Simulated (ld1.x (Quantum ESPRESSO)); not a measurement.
# Pseudopotential generation for fluorine: RRKJ, LDA (PW92), part 2 of 2

Do these settings give a usable potential? It is generated, then checked for transferability, scattering, ghosts and hardness.

ld1.x (Quantum ESPRESSO) 7.5; LDA (PW92), scalar-relativistic. Earlier steps stand in the parts before.

### 3 Configuration tests

F.test.in reads:

```
 &input
   title='F', zed=9., rel=1, dft='PW', iswitch=2,
   config='[He] 2s1.5 2p5.5 3d-2'
 /
 &test
   file_pseudo='F.UPF', nconf=10,
   configts(1)='2s1.5 2p5.5',
   configts(2)='2s2 2p5',
   configts(3)='2s2 2p4',
   configts(4)='2s2 2p3',
   configts(5)='2s2 2p1',
   configts(6)='2s2 2p2',
   configts(7)='2s2 2p4.5',
   configts(8)='2s1 2p6',
   configts(9)='2s1.5 2p5.5', lsdts(9)=1,
   configts(10)='2s2 2p5', lsdts(10)=1
 /
```

The run is started by

```sh
$ ld1.x < F.test.in > F.test.out
```

F.test.out, the pseudopotential blocks:

```text
     ---------------------- Testing the pseudopotential ----------------------

     F
     scalar relativistic calculation

     atomic number is  9.00   valence charge is  7.00
     dft =PW   lsd =0 sic =0 latt =0  beta=0.20 tr2=1.0E-14
     mesh =1105 r(mesh) =  99.76081 xmin = -7.00 dx = 0.01250

     n l     nl             e AE (Ry)        e PS (Ry)    De AE-PS (Ry)
     1 0     2S   1( 1.50)       -2.19711       -2.19716        0.00005
     2 1     2P   1( 5.50)       -0.84534       -0.84536        0.00002

     eps = 3.6E-15  iter = 15

     Etot =    -197.702408 Ry,     -98.851204 Ha,   -2689.878289 eV
     Etotps =   -48.746130 Ry,     -24.373065 Ha,    -663.224890 eV

     Ekin =      38.930546 Ry,      19.465273 Ha,     529.677061 eV
     Encl =    -118.986684 Ry,     -59.493342 Ha,   -1618.896308 eV
     Ehrt =      42.163561 Ry,      21.081781 Ha,     573.664474 eV
     Ecxc =     -10.386138 Ry,      -5.193069 Ha,    -141.310602 eV
     (Ecc =      -1.170297 Ry,      -0.585148 Ha,     -15.922699 eV)
     Epseu=      -0.467416 Ry,      -0.233708 Ha,      -6.359515 eV

     ---------------------- End of pseudopotential test ----------------------

     ---------------------- Testing the pseudopotential ----------------------

     F
     scalar relativistic calculation

     atomic number is  9.00   valence charge is  7.00
     dft =PW   lsd =0 sic =0 latt =0  beta=0.20 tr2=1.0E-14
     mesh =1105 r(mesh) =  99.76081 xmin = -7.00 dx = 0.01250

     n l     nl             e AE (Ry)        e PS (Ry)    De AE-PS (Ry)
     1 0     2S   1( 2.00)       -2.17916       -2.17965        0.00048
     2 1     2P   1( 5.00)       -0.83019       -0.83019        0.00000

     eps = 8.9E-15  iter = 16

     Etot =    -198.377594 Ry,     -99.188797 Ha,   -2699.064669 eV
     Etotps =   -49.421447 Ry,     -24.710724 Ha,    -672.413042 eV
     dEtot_ae =      -0.675186 Ry
     dEtot_ps =      -0.675317 Ry,   Delta E=       0.000130 Ry

     Ekin =      36.824786 Ry,      18.412393 Ha,     501.026735 eV
     Encl =    -118.778687 Ry,     -59.389343 Ha,   -1616.066364 eV
     Ehrt =      42.286469 Ry,      21.143234 Ha,     575.336718 eV
     Ecxc =     -10.398609 Ry,      -5.199304 Ha,    -141.480277 eV
     (Ecc =      -1.170297 Ry,      -0.585148 Ha,     -15.922699 eV)
     Epseu=       0.644594 Ry,       0.322297 Ha,       8.770146 eV

     ---------------------- End of pseudopotential test ----------------------

     ---------------------- Testing the pseudopotential ----------------------

     F
     scalar relativistic calculation

     atomic number is  9.00   valence charge is  7.00
     dft =PW   lsd =0 sic =0 latt =0  beta=0.20 tr2=1.0E-14
     mesh =1105 r(mesh) =  99.76081 xmin = -7.00 dx = 0.01250

     n l     nl             e AE (Ry)        e PS (Ry)    De AE-PS (Ry)
     1 0     2S   1( 2.00)       -3.46006       -3.46056        0.00050
     2 1     2P   1( 4.00)       -2.09172       -2.09172       -0.00000

     eps = 9.6E-16  iter = 16

     Etot =    -196.940115 Ry,     -98.470057 Ha,   -2679.506764 eV
     Etotps =   -47.983857 Ry,     -23.991928 Ha,    -652.853632 eV
     dEtot_ae =       0.762293 Ry
     dEtot_ps =       0.762273 Ry,   Delta E=       0.000020 Ry

     Ekin =      34.546428 Ry,      17.273214 Ha,     470.028103 eV
     Encl =    -108.031685 Ry,     -54.015843 Ha,   -1469.845954 eV
     Ehrt =      33.757904 Ry,      16.878952 Ha,     459.299686 eV
     Ecxc =      -9.362034 Ry,      -4.681017 Ha,    -127.376966 eV
     (Ecc =      -1.170297 Ry,      -0.585148 Ha,     -15.922699 eV)
     Epseu=       1.105530 Ry,       0.552765 Ha,      15.041500 eV

     ---------------------- End of pseudopotential test ----------------------

     ---------------------- Testing the pseudopotential ----------------------

     F
     scalar relativistic calculation

     atomic number is  9.00   valence charge is  7.00
     dft =PW   lsd =0 sic =0 latt =0  beta=0.20 tr2=1.0E-14
     mesh =1105 r(mesh) =  99.76081 xmin = -7.00 dx = 0.01250

     n l     nl             e AE (Ry)        e PS (Ry)    De AE-PS (Ry)
     1 0     2S   1( 2.00)       -4.96952       -4.96912       -0.00041
     2 1     2P   1( 3.00)       -3.61028       -3.60931       -0.00097

     eps = 2.8E-15  iter = 15

     Etot =    -194.109079 Ry,     -97.054540 Ha,   -2640.988564 eV
     Etotps =   -45.153045 Ry,     -22.576523 Ha,    -614.338478 eV
     dEtot_ae =       3.593329 Ry
     dEtot_ps =       3.593085 Ry,   Delta E=       0.000244 Ry

     Ekin =      30.582512 Ry,      15.291256 Ha,     416.096267 eV
     Encl =     -94.540191 Ry,     -47.270095 Ha,   -1286.284825 eV
     Ehrt =      25.073247 Ry,      12.536624 Ha,     341.138907 eV
     Ecxc =      -8.097389 Ry,      -4.048694 Ha,    -110.170589 eV
     (Ecc =      -1.170297 Ry,      -0.585148 Ha,     -15.922699 eV)
     Epseu=       1.828776 Ry,       0.914388 Ha,      24.881763 eV

     ---------------------- End of pseudopotential test ----------------------

     ---------------------- Testing the pseudopotential ----------------------

     F
     scalar relativistic calculation

     atomic number is  9.00   valence charge is  7.00
     dft =PW   lsd =0 sic =0 latt =0  beta=0.20 tr2=1.0E-14
     mesh =1105 r(mesh) =  99.76081 xmin = -7.00 dx = 0.01250

     n l     nl             e AE (Ry)        e PS (Ry)    De AE-PS (Ry)
     1 0     2S   1( 2.00)       -8.54051       -8.52895       -0.01156  !
     2 1     2P   1( 1.00)       -7.30165       -7.28701       -0.01464  !

     eps = 3.7E-15  iter =  9

     Etot =    -183.332949 Ry,     -91.666474 Ha,   -2494.371840 eV
     Etotps =   -34.388168 Ry,     -17.194084 Ha,    -467.874857 eV
     dEtot_ae =      14.369459 Ry
     dEtot_ps =      14.357963 Ry,   Delta E=       0.011496 Ry

     Ekin =      16.965802 Ry,       8.482901 Ha,     230.831499 eV
     Encl =     -60.261708 Ry,     -30.130854 Ha,    -819.902307 eV
     Ehrt =       9.886248 Ry,       4.943124 Ha,     134.509257 eV
     Ecxc =      -5.133438 Ry,      -2.566719 Ha,     -69.843976 eV
     (Ecc =      -1.170297 Ry,      -0.585148 Ha,     -15.922699 eV)
     Epseu=       4.154928 Ry,       2.077464 Ha,      56.530671 eV

     ---------------------- End of pseudopotential test ----------------------

     ---------------------- Testing the pseudopotential ----------------------

     F
     scalar relativistic calculation

     atomic number is  9.00   valence charge is  7.00
     dft =PW   lsd =0 sic =0 latt =0  beta=0.20 tr2=1.0E-14
     mesh =1105 r(mesh) =  99.76081 xmin = -7.00 dx = 0.01250

     n l     nl             e AE (Ry)        e PS (Ry)    De AE-PS (Ry)
     1 0     2S   1( 2.00)       -6.67111       -6.66745       -0.00366
     2 1     2P   1( 2.00)       -5.35437       -5.34956       -0.00481

     eps = 2.2E-15  iter = 13

     Etot =    -189.644761 Ry,     -94.822381 Ha,   -2580.248426 eV
     Etotps =   -40.691113 Ry,     -20.345556 Ha,    -553.630796 eV
     dEtot_ae =       8.057646 Ry
     dEtot_ps =       8.055017 Ry,   Delta E=       0.002629 Ry

     Ekin =      24.769016 Ry,      12.384508 Ha,     336.999627 eV
     Encl =     -78.557436 Ry,     -39.278718 Ha,   -1068.828368 eV
     Ehrt =      16.929097 Ry,       8.464548 Ha,     230.332097 eV
     Ecxc =      -6.668165 Ry,      -3.334083 Ha,     -90.725007 eV
     (Ecc =      -1.170297 Ry,      -0.585148 Ha,     -15.922699 eV)
     Epseu=       2.836376 Ry,       1.418188 Ha,      38.590856 eV

     ---------------------- End of pseudopotential test ----------------------

     ---------------------- Testing the pseudopotential ----------------------

     F
     scalar relativistic calculation

     atomic number is  9.00   valence charge is  7.00
     dft =PW   lsd =0 sic =0 latt =0  beta=0.20 tr2=1.0E-14
     mesh =1105 r(mesh) =  99.76081 xmin = -7.00 dx = 0.01250

     n l     nl             e AE (Ry)        e PS (Ry)    De AE-PS (Ry)
     1 0     2S   1( 2.00)       -2.78764       -2.78819        0.00054
     2 1     2P   1( 4.50)       -1.42591       -1.42596        0.00004

     eps = 6.5E-15  iter = 19

     Etot =    -197.816709 Ry,     -98.908354 Ha,   -2691.433431 eV
     Etotps =   -48.860512 Ry,     -24.430256 Ha,    -664.781132 eV
     dEtot_ae =      -0.114301 Ry
     dEtot_ps =      -0.114382 Ry,   Delta E=       0.000081 Ry

     Ekin =      35.885664 Ry,      17.942832 Ha,     488.249338 eV
     Encl =    -113.771155 Ry,     -56.885577 Ha,   -1547.935416 eV
     Ehrt =      38.095497 Ry,      19.047748 Ha,     518.315640 eV
     Ecxc =      -9.913614 Ry,      -4.956807 Ha,    -134.881585 eV
     (Ecc =      -1.170297 Ry,      -0.585148 Ha,     -15.922699 eV)
     Epseu=       0.843095 Ry,       0.421547 Ha,      11.470891 eV

     ---------------------- End of pseudopotential test ----------------------

     ---------------------- Testing the pseudopotential ----------------------

     F
     scalar relativistic calculation

     atomic number is  9.00   valence charge is  7.00
     dft =PW   lsd =0 sic =0 latt =0  beta=0.20 tr2=1.0E-14
     mesh =1105 r(mesh) =  99.76081 xmin = -7.00 dx = 0.01250

     n l     nl             e AE (Ry)        e PS (Ry)    De AE-PS (Ry)
     1 0     2S   1( 1.00)       -2.21471       -2.21430       -0.00041
     2 1     2P   1( 6.00)       -0.86015       -0.86017        0.00002

     eps = 8.7E-15  iter = 16

     Etot =    -197.025824 Ry,     -98.512912 Ha,   -2680.672904 eV
     Etotps =   -48.069646 Ry,     -24.034823 Ha,    -654.020853 eV
     dEtot_ae =       0.676583 Ry
     dEtot_ps =       0.676484 Ry,   Delta E=       0.000099 Ry

     Ekin =      41.033589 Ry,      20.516794 Ha,     558.290416 eV
     Encl =    -119.196388 Ry,     -59.598194 Ha,   -1621.749481 eV
     Ehrt =      42.044920 Ry,      21.022460 Ha,     572.050276 eV
     Ecxc =     -10.375003 Ry,      -5.187502 Ha,    -141.159113 eV
     (Ecc =      -1.170297 Ry,      -0.585148 Ha,     -15.922699 eV)
     Epseu=      -1.576763 Ry,      -0.788381 Ha,     -21.452950 eV

     ---------------------- End of pseudopotential test ----------------------

     ---------------------- Testing the pseudopotential ----------------------

     F
     scalar relativistic calculation

     atomic number is  9.00   valence charge is  7.00
     dft =PW   lsd =1 sic =0 latt =0  beta=0.20 tr2=1.0E-14
     mesh =1105 r(mesh) =  99.76081 xmin = -7.00 dx = 0.01250

     n l     nl             e AE (Ry)        e PS (Ry)    De AE-PS (Ry)
     1 0     2S   1( 1.00)       -2.25839       -2.25998        0.00158
     2 1     2P   1( 3.00)       -0.90182       -0.90351        0.00170
     1 0     2S   2( 0.50)       -2.12846       -2.12687       -0.00159
     2 1     2P   2( 2.50)       -0.78268       -0.78092       -0.00176

     eps = 9.9E-15  iter = 22

     Etot =    -197.733488 Ry,     -98.866744 Ha,   -2690.301160 eV
     Etotps =   -48.778039 Ry,     -24.389020 Ha,    -663.659034 eV
     dEtot_ae =      -0.031080 Ry
     dEtot_ps =      -0.031909 Ry,   Delta E=       0.000829 Ry

     Ekin =      38.939177 Ry,      19.469589 Ha,     529.794497 eV
     Encl =    -119.004441 Ry,     -59.502220 Ha,   -1619.137902 eV
     Ehrt =      42.168736 Ry,      21.084368 Ha,     573.734877 eV
     Ecxc =     -10.422215 Ry,      -5.211107 Ha,    -141.801454 eV
     (Ecc =      -1.170297 Ry,      -0.585148 Ha,     -15.922699 eV)
     Epseu=      -0.459297 Ry,      -0.229648 Ha,      -6.249051 eV

     ---------------------- End of pseudopotential test ----------------------

     ---------------------- Testing the pseudopotential ----------------------

     F
     scalar relativistic calculation

     atomic number is  9.00   valence charge is  7.00
     dft =PW   lsd =1 sic =0 latt =0  beta=0.20 tr2=1.0E-14
     mesh =1105 r(mesh) =  99.76081 xmin = -7.00 dx = 0.01250

     n l     nl             e AE (Ry)        e PS (Ry)    De AE-PS (Ry)
     1 0     2S   1( 1.00)       -2.23352       -2.23627        0.00276
     2 1     2P   1( 3.00)       -0.88314       -0.88409        0.00094
     1 0     2S   2( 1.00)       -2.11374       -2.11172       -0.00203
     2 1     2P   2( 2.00)       -0.76702       -0.76590       -0.00112

     eps = 6.8E-15  iter = 17

     Etot =    -198.406610 Ry,     -99.203305 Ha,   -2699.459451 eV
     Etotps =   -49.450982 Ry,     -24.725491 Ha,    -672.814892 eV
     dEtot_ae =      -0.704202 Ry
     dEtot_ps =      -0.704852 Ry,   Delta E=       0.000650 Ry

     Ekin =      36.872412 Ry,      18.436206 Ha,     501.674727 eV
     Encl =    -118.830791 Ry,     -59.415396 Ha,   -1616.775276 eV
     Ehrt =      42.308631 Ry,      21.154316 Ha,     575.638250 eV
     Ecxc =     -10.435190 Ry,      -5.217595 Ha,    -141.978000 eV
     (Ecc =      -1.170297 Ry,      -0.585148 Ha,     -15.922699 eV)
     Epseu=       0.633956 Ry,       0.316978 Ha,       8.625406 eV

     ---------------------- End of pseudopotential test ----------------------
```

Energies count from the reference configuration 2s1.5 2p5.5; the error is all-electron less pseudo. Spin-polarised rows fill open shells by Hund's rule and count from the unpolarised reference. The frozen-core shift comes from a second all-electron run, not shown, with the core orbitals held at their reference shape; it is that run's ΔE less the relaxed one.

| valence configuration | charge | ΔE all-electron (eV) | error AE − PS (meV) | frozen-core shift (meV) |
| --- | --- | --- | --- | --- |
| 2s2 2p5 | 0 | -9.186 | +1.8 | +0.1 |
| 2s2 2p4 | +1 | 10.372 | +0.3 | +0.1 |
| 2s2 2p3 | +2 | 48.890 | +3.3 | +0.7 |
| 2s2 2p1 | +4 | 195.506 | +156 | +15 |
| 2s2 2p2 | +3 | 109.630 | +36 | +4.1 |
| 2s2 2p4.5 | +0.5 | -1.555 | +1.1 | +0.1 |
| 2s1 2p6 | 0 | 9.205 | +1.3 | +0.1 |
| 2s1.5 2p5.5 (spin-polarised) | 0 | -0.423 | +11 | +0.1 |
| 2s2 2p5 (spin-polarised) | 0 | -9.581 | +8.8 | +0.4 |

### 4 Scattering by logarithmic derivatives

Taken from the files of the generation run. The phase is arctan(r·u′/u) with u = r·R, unwrapped, with energies in Ry. A pole is an energy at which the radial function vanishes at the test radius. The pseudo phase is shifted by a multiple of π to meet the all-electron one at the reference energy. Levels narrower than the energy grid can be missing from the poles. The last column is the largest difference on the grid between −1 and +1 Ry.

| channel | radius (bohr) | reference (Ry) | poles AE | poles PS | window around the reference with phases within 0.05 rad (Ry) | largest difference near zero (rad) |
| --- | --- | --- | --- | --- | --- | --- |
| s | 0.90 | -2.20 | none | none | the whole range | 0.002 |
| p | 0.90 | -0.85 | none | none | the whole range | 0.001 |
| d | 0.90 | 0.10 | none | none | the whole range | 0.000 |

Phases (rad) along the scan:

| E (Ry) | s AE | s PS | p AE | p PS |
| --- | --- | --- | --- | --- |
| -4.00 | 0.296 | 0.295 | 0.756 | 0.757 |
| -3.52 | 0.137 | 0.136 | 0.667 | 0.668 |
| -3.04 | -0.040 | -0.040 | 0.556 | 0.557 |
| -2.56 | -0.226 | -0.226 | 0.416 | 0.417 |
| -2.08 | -0.408 | -0.408 | 0.243 | 0.244 |
| -1.60 | -0.576 | -0.576 | 0.036 | 0.036 |
| -1.12 | -0.724 | -0.725 | -0.194 | -0.194 |
| -0.64 | -0.851 | -0.851 | -0.426 | -0.426 |
| -0.16 | -0.957 | -0.958 | -0.638 | -0.638 |
| 0.32 | -1.045 | -1.046 | -0.817 | -0.817 |
| 0.80 | -1.119 | -1.121 | -0.963 | -0.962 |
| 1.28 | -1.181 | -1.183 | -1.079 | -1.078 |
| 1.76 | -1.234 | -1.236 | -1.172 | -1.171 |
| 2.24 | -1.279 | -1.282 | -1.248 | -1.246 |
| 2.72 | -1.318 | -1.322 | -1.310 | -1.308 |
| 3.20 | -1.353 | -1.356 | -1.361 | -1.359 |
| 3.68 | -1.383 | -1.387 | -1.405 | -1.403 |
| 4.16 | -1.410 | -1.414 | -1.443 | -1.440 |
| 4.64 | -1.434 | -1.439 | -1.475 | -1.473 |

### 5 Plane-wave convergence, by spherical Bessel functions

This step uses the generator's waves and projectors in a separate script. Basis: spherical Bessel functions vanishing at 20 bohr, q² up to the cutoff; potential fixed at the reference.

All-electron valence levels (Ry): 2s -2.1971, 2p -0.8453. The lowest levels of each channel (Ry) by cutoff; the last column sums, over occupied levels, occupation times the distance from the level at 400 Ry. A positive value at high cutoff is not a bound level.

| cutoff (Ry) | s #1 | p #1 | d #1 | f #1 | Σ f·Δε (mRy) |
| --- | --- | --- | --- | --- | --- |
| 8 | -1.7876 | -0.0165 | 0.0809 | 0.1214 | 5174.3 |
| 15 | -1.8348 | -0.1279 | 0.0809 | 0.1214 | 4490.8 |
| 25 | -1.8585 | -0.2821 | 0.0809 | 0.1214 | 3606.7 |
| 35 | -1.9264 | -0.4218 | 0.0809 | 0.1214 | 2736.9 |
| 50 | -2.0336 | -0.5717 | 0.0809 | 0.1214 | 1751.6 |
| 70 | -2.1161 | -0.7063 | 0.0809 | 0.1214 | 887.6 |
| 100 | -2.1716 | -0.8094 | 0.0809 | 0.1214 | 237.0 |
| 120 | -2.1865 | -0.8323 | 0.0809 | 0.1214 | 88.7 |
| 160 | -2.1959 | -0.8446 | 0.0809 | 0.1214 | 7.3 |
| 180 | -2.1969 | -0.8453 | 0.0809 | 0.1214 | 2.0 |
| 200 | -2.1972 | -0.8455 | 0.0809 | 0.1214 | 0.4 |
| 260 | -2.1972 | -0.8455 | 0.0809 | 0.1214 | 0.2 |
| 400 | -2.1973 | -0.8455 | 0.0809 | 0.1214 | 0.0 |

The sum stays within 10 mRy from 160 Ry and within 1 mRy from 200 Ry. The sum leaves out empty levels, which can need more. Ghost test: no level below the all-electron spectrum of its channel (s, p, d, f tested).

### 6 Summary of results

What follows sums up all 2 parts.

| quantity | value |
| --- | --- |
| cutoffs for 10 and 1 mRy, occupied levels | 160 Ry and 200 Ry |
| bound ghosts | none found |
| largest test error (AE − PS), unpolarised tests | +156 meV, for 2s2 2p1 |
| largest phase difference near zero energy, channels read | 0.002 rad |

The worst unpolarised test, 2s2 2p1, is off by 156 meV on 195.5 eV; by total energies transferability rates as fair for so large an energy. That test lies far up in energy; among those under 40 eV, nearer to bonding, the largest error is 1.8 meV. Freezing the core alone would shift it much less, so the error comes from the pseudisation. By its cutoff, 160 Ry for the looser tolerance, it is very hard. No bound ghost shows below the valence levels. Near zero energy the phases of the channels with partial waves agree within 0.002 rad. All of this concerns the isolated atom, not yet a solid.

Cost: the run behind this took 1.5 s of wall time on one thread of Arm Neoverse V2. The machine was shared, so the time is rough.
